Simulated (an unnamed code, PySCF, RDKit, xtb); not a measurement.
# GeSi2F: a search for the lowest isomer, part 2 of 2

Only the formula GeSi2F is given (odd number of electrons). Aim: find the structure of lowest free energy at 298.15 K, then its properties.

xtb, the unnamed code and PySCF; isolated molecules. The steps go on from the part before.

## (13) Frequencies after a tight-binding relaxation (GFN2-xTB)

Input file start.xyz:

```xyz
4
c420a
F     -2.318340    -0.210722     1.617203
Ge     0.412339    -2.693678     1.096897
Si    -0.982096    -1.039704     2.010857
Si     0.666965    -1.599890     3.274027
```

Run with:

```
xtb start.xyz --gfn 2 --ohess tight --uhf 1
```

Standard output, shortened:

```text
* xtb version 6.7.1
[...]
          :  # basis functions                  34          :
[...]
          :  # electrons                        19          :
[...]
          :  Hamiltonian                  GFN2-xTB          :
[...]
          :  net charge                          0          :
          :  unpaired electrons                  1          :
[...]
   *** convergence criteria satisfied after 25 iterations ***
[...]
   *** GEOMETRY OPTIMIZATION CONVERGED AFTER 9 ITERATIONS ***
[...]
   *** convergence criteria satisfied after 3 iterations ***
[...]
         ::                     SUMMARY                     ::
         :::::::::::::::::::::::::::::::::::::::::::::::::::::
         :: total energy             -10.057770155307 Eh    ::
         :: gradient norm              0.000141910160 Eh/a0 ::
         :: HOMO-LUMO gap              1.480112643919 eV    ::
         ::.................................................::
         :: SCC energy               -10.084125587378 Eh    ::
         :: -> isotropic ES            0.016696137536 Eh    ::
         :: -> anisotropic ES         -0.002800711098 Eh    ::
         :: -> anisotropic XC         -0.008671876326 Eh    ::
         :: -> dispersion             -0.003615230311 Eh    ::
         :: repulsion energy           0.026355432071 Eh    ::
         :: add. restraining           0.000000000000 Eh    ::
         :: total charge               0.000000000000 e     ::
         :::::::::::::::::::::::::::::::::::::::::::::::::::::
[...]
        10        1.0029           -0.2530160              -6.8849 (HOMO)
        11                         -0.1986231              -5.4048 (LUMO)
[...]
     #   Z          covCN         q      C6AA      α(0)
     1   9 F        0.703    -0.329    12.666     4.202
     2  32 Ge       1.825    -0.063   260.241    33.708
     3  14 Si       2.596     0.261   186.217    29.953
     4  14 Si       1.856     0.130   197.312    29.851
[...]
molecular dipole:
                 x           y           z       tot (Debye)
 q only:        1.130      -0.418       0.809
   full:        0.448      -0.181       0.293       1.436
molecular quadrupole (traceless):
[...]
          | TOTAL ENERGY              -10.057770155167 Eh   |
          | TOTAL ENTHALPY            -10.046850887785 Eh   |
          | TOTAL FREE ENERGY         -10.084554631871 Eh   |
          | GRADIENT NORM               0.000141325566 Eh/α |
[...]
```

## (14) Electronic excitations (TD-PBE0/def2-SVPD)

Input file run.py:

```python
from pyscf import gto, dft, tdscf

system = gto.M(
    atom=[
    ('F', (-2.318340, -0.210722, 1.617203)),
    ('Ge', (0.412339, -2.693678, 1.096897)),
    ('Si', (-0.982096, -1.039704, 2.010857)),
    ('Si', (0.666965, -1.599890, 3.274027)),
],
    spin=1,
    max_memory=1860,
    basis='def2-svpd',
    verbose=3,
)

ks = dft.UKS(system, xc='pbe0')
ks = ks.density_fit(auxbasis='def2-universal-jkfit')
ks.grids.level = 2
ks.max_cycle = 100
ks.kernel()
if not ks.converged:
    ks = ks.newton().run(ks.mo_coeff, ks.mo_occ)

e_tot = ks.e_tot
print('E(%s) = %.9f' % ('PBE0', e_tot))

td = tdscf.TDA(ks)
td.nstates = 5
td.kernel()
td.analyze()
roots = td.e * 27.211386
osc = td.oscillator_strength()
print('state   eV      nm      f')
for i, (w, f) in enumerate(zip(roots, osc), 1):
    print('%3d %9.4f %8.1f %9.5f' % (i, w, 1239.842 / w, f))
```

Run with:

```
OMP_NUM_THREADS=1 python run.py
```

Standard output:

```text
WARN: HOMO -0.184676235128747 >= LUMO -0.184676235128747

converged SCF energy = -2754.70733561827  <S^2> = 0.75824193  2S+1 = 2.008225
E(PBE0) = -2754.707335618
Excitation energies (eV)
[0.89140679 1.38044396 2.22325275 2.56991827 2.66933143]

** Excitation energies and oscillator strengths **
state   eV      nm      f
  1    0.8914   1390.9   0.00081
  2    1.3804    898.1   0.00073
  3    2.2233    557.7   0.00000
  4    2.5699    482.4   0.00179
  5    2.6693    464.5   0.00006
```

The roots found:

```tsv
excited state	energy (eV)	strength
1	0.891	0.0008
2	1.380	0.0007
3	2.223	0.0000
4	2.570	0.0018
5	2.669	0.0001
```

## (15) The cation at the same geometry (PBE0/def2-TZVPD)

Input file input.yaml:

```yaml
crystal:
  periodic: [false, false, false]
  atoms:
    - symbol: F
      position_ang: [-2.318340, -0.210722, 1.617203]
    - symbol: Ge
      position_ang: [0.412339, -2.693678, 1.096897]
    - symbol: Si
      position_ang: [-0.982096, -1.039704, 2.010857]
    - symbol: Si
      position_ang: [0.666965, -1.599890, 3.274027]
basis:
  gaussian: {orbitals: def2-TZVPD}
total_charge: 1
hamiltonian: {xc: pbe0}
```

Run with:

```
dft run input.yaml --threads 1 --pin off --max-ram 2610MiB --events-out events.jsonl --progress --plain --runs-dir runs
```

Standard output:

```text
Warning: RAYON_NUM_THREADS=1 ignored (pool sized by the plan → 1); use --threads N
[... 2 set-up lines as earlier in the session ...]
  parameter a = 0.25
  parameter kappa = 0.804
  parameter beta = 0.06672455060314922
  exchange = (1 - a)*pbe_x(kappa = kappa, mu = beta*pi^2/3) + a*exact_x
  correlation = pbe_c(beta = beta)
1215 factors; their error is unknown
mean field evaluation 1: about -74954.4655 eV, gradient 8.0e1 eV
mean field evaluation 2: about -74678.1992 eV, gradient 2.5e2 eV
mean field evaluation 4: about -74965.5840 eV, gradient 1.9e1 eV
mean field evaluation 8: about -74966.5866 eV, gradient 9.0e-1 eV
mean field evaluation 16: about -74966.8433 eV, gradient 1.2e-3 eV
mean field -74966.84325095 eV, -2754.9806751209 hartree, gradient 3.0e-5 eV, S^2 0.000000; 2 other end points of the search recorded, 0 dependent functions left out
reference -74966.84328341 eV, -2754.9806763138 hartree; 34, 34 occupied and 146, 146 virtual orbitals, 1215 factors
Total energy: -74966.84328341 eV, -2754.9806763138 hartree
```

It took 9.9 s on 1 thread of Intel Xeon at 2.70GHz, shared host.

Difference from the parent: 8.33 eV. Only this spin of the product was run; a higher spin can lie lower.

## (16) The anion at the same geometry (PBE0/def2-TZVPD)

Input file input.yaml:

```yaml
crystal:
  periodic: [false, false, false]
  atoms:
    - {symbol: F, position_ang: [-2.318340, -0.210722, 1.617203]}
    - {symbol: Ge, position_ang: [0.412339, -2.693678, 1.096897]}
    - {symbol: Si, position_ang: [-0.982096, -1.039704, 2.010857]}
    - {symbol: Si, position_ang: [0.666965, -1.599890, 3.274027]}
basis:
  gaussian:
    orbitals: def2-TZVPD
total_charge: -1
hamiltonian:
  xc: pbe0
scf:
  lower_state_search: "off"
```

Run with:

```
dft run input.yaml --threads 1 --pin off --max-ram 2610MiB --events-out events.jsonl --progress --plain --runs-dir runs
```

Standard output, shortened:

```text
Warning: RAYON_NUM_THREADS=1 ignored (pool sized by the plan → 1); use --threads N
[... 2 set-up lines as earlier in the session ...]
[...]
1215 factors; their error is unknown
[...]
mean field -74977.31921950 eV, -2755.3656598644 hartree, gradient 7.3e-6 eV, S^2 0.000000; 0 other end points of the search recorded, 0 dependent functions left out
reference -74977.31925168 eV, -2755.3656610469 hartree; 35, 35 occupied and 145, 145 virtual orbitals, 1215 factors
Total energy: -74977.31925168 eV, -2755.3656610469 hartree
Checks for a lower state left out: stability, starts, cluster_reference, orbital_swaps, neighbouring_geometries, increment
```

It took 5.4 s on 1 thread of Intel Xeon at 2.70GHz, shared host.

Parent less the species with the added electron: 2.14 eV.

## (17) The quartet at the same geometry (PBE0/def2-TZVPD)

Input file input.yaml:

```yaml
crystal:
  periodic: [false, false, false]
  atoms:
    - symbol: F
      position_ang: [-2.318340, -0.210722, 1.617203]
    - symbol: Ge
      position_ang: [0.412339, -2.693678, 1.096897]
    - symbol: Si
      position_ang: [-0.982096, -1.039704, 2.010857]
    - symbol: Si
      position_ang: [0.666965, -1.599890, 3.274027]
basis:
  gaussian:
    orbitals: def2-TZVPD
total_charge: 0
magnetization:
  spin_polarized: true
  initial_magnetization: 3
hamiltonian:
  xc: pbe0
```

Run with:

```
dft run input.yaml --threads 1 --pin off --max-ram 2610MiB --events-out events.jsonl --progress --plain --runs-dir runs
```

Standard output, shortened:

```text
Warning: RAYON_NUM_THREADS=1 ignored (pool sized by the plan → 1); use --threads N
[... 7 set-up lines as earlier in the session ...]
1215 factors; their error is unknown
mean field evaluation 1: about -74968.9884 eV, gradient 2.9e1 eV
mean field evaluation 2: about -74954.5714 eV, gradient 6.4e1 eV
mean field evaluation 4: about -74972.2432 eV, gradient 5.0e0 eV
mean field evaluation 8: about -74972.4395 eV, gradient 1.5e-1 eV
mean field evaluation 16: about -74972.6941 eV, gradient 1.3e-2 eV
mean field evaluation 32: about -74972.8288 eV, gradient 2.4e0 eV
mean field -74973.18113135 eV, -2755.2135879297 hartree, gradient 1.6e-5 eV, S^2 3.792291; 6 other end points of the search recorded, 0 dependent functions left out
reference -74973.18116678 eV, -2755.2135892318 hartree; 36, 33 occupied and 144, 147 virtual orbitals, 1215 factors
Total energy: -74973.18116678 eV, -2755.2135892318 hartree
```

Run time: 44 s. Hardware: 1 thread of Intel Xeon at 2.70GHz, shared host; peak memory 0.64 GiB.

It lies 2.00 eV above the doublet.

## (18) Stability of the SCF solution (PBE0/def2-SVP)

Input file input.py:

```python
from pyscf import gto, dft

molecule = gto.Mole()
molecule.atom = 'F -2.318340 -0.210722 1.617203; Ge 0.412339 -2.693678 1.096897; Si -0.982096 -1.039704 2.010857; Si 0.666965 -1.599890 3.274027'
molecule.max_memory = 1860
molecule.basis = 'def2-svp'
molecule.verbose = 3
molecule.spin = 1
molecule.build()

myscf = dft.UKS(molecule, xc='pbe0')
myscf = myscf.density_fit(auxbasis='def2-universal-jkfit')
myscf.grids.level = 3
myscf.max_cycle = 100
myscf.kernel()
if not myscf.converged:
    myscf = myscf.newton().run(myscf.mo_coeff, myscf.mo_occ)

energy = myscf.e_tot
print('Final energy', energy)
mo_i, mo_e, stable_i, stable_e = myscf.stability(internal=True, external=True, return_status=True)
print('stable: internal', stable_i, 'external', stable_e)
```

Run with:

```
OMP_NUM_THREADS=1 python input.py
```

Standard output:

```text
WARN: HOMO -0.184929629457455 >= LUMO -0.184929629457455

converged SCF energy = -2754.69267892874  <S^2> = 0.75738272  2S+1 = 2.0073691
Final energy -2754.6926789287354
<class 'pyscf.df.df_jk.DFUKS'> wavefunction is stable in the internal stability analysis
<class 'pyscf.df.df_jk.DFUKS'> wavefunction is stable in the real -> complex stability analysis
<class 'pyscf.df.df_jk.DFUKS'> wavefunction has an UHF/UKS -> GHF/GKS instability
stable: internal True external False
```

The stability test raises a flag; for an open shell a flag towards a general spinor solution can be the free rotation of the spin.

## (19) What came out

What follows sums up all 2 parts.

| quantity | value |
| --- | --- |
| lowest structure found | [F][Si]1[Si][Ge]1 ‡, doublet, Cs |
| funnel | 17 starts, 8 minima at GFN2-xTB, 7 screening runs, 3 relaxed, 1 ranked |
| harmonic wavenumbers, lowest and highest (r2SCAN-D4/def2-SVP) | 129 and 936 cm⁻¹ |
| rotational constants, same geometry | 0.1484, 0.06526, 0.04533 cm⁻¹ |
| dipole moment (PBE0/def2-TZVPD) | 0.83 D |
| HOMO energy (highest over α and β) (PBE0/def2-TZVPD) | -6.32 eV |
| LUMO energy (lowest over α and β) (PBE0/def2-TZVPD) | -3.84 eV |
| lowest excitation (TD-PBE0/def2-SVPD) | 0.89 eV (f = 0.001) |
| vertical ionisation energy (to the singlet cation) | 8.33 eV |
| vertical electron affinity | 2.14 eV |
| vertical quartet less doublet | +2.00 eV |

In words: `[F][Si]1[Si][Ge]1` ‡ comes out lowest. Only this structure reached the final ranking, so no rival was compared at the last level. One minimum inside the window was never screened. The stability test raises a flag; for an open shell a flag towards a general spinor solution can be the free rotation of the spin. Lowest found is not proven lowest: the search is finite, and each finalist counts with one conformer.

‡ marks the bonded skeleton alone, with all bonds drawn single: no Lewis structure was assigned that passes a check against the bond lengths.
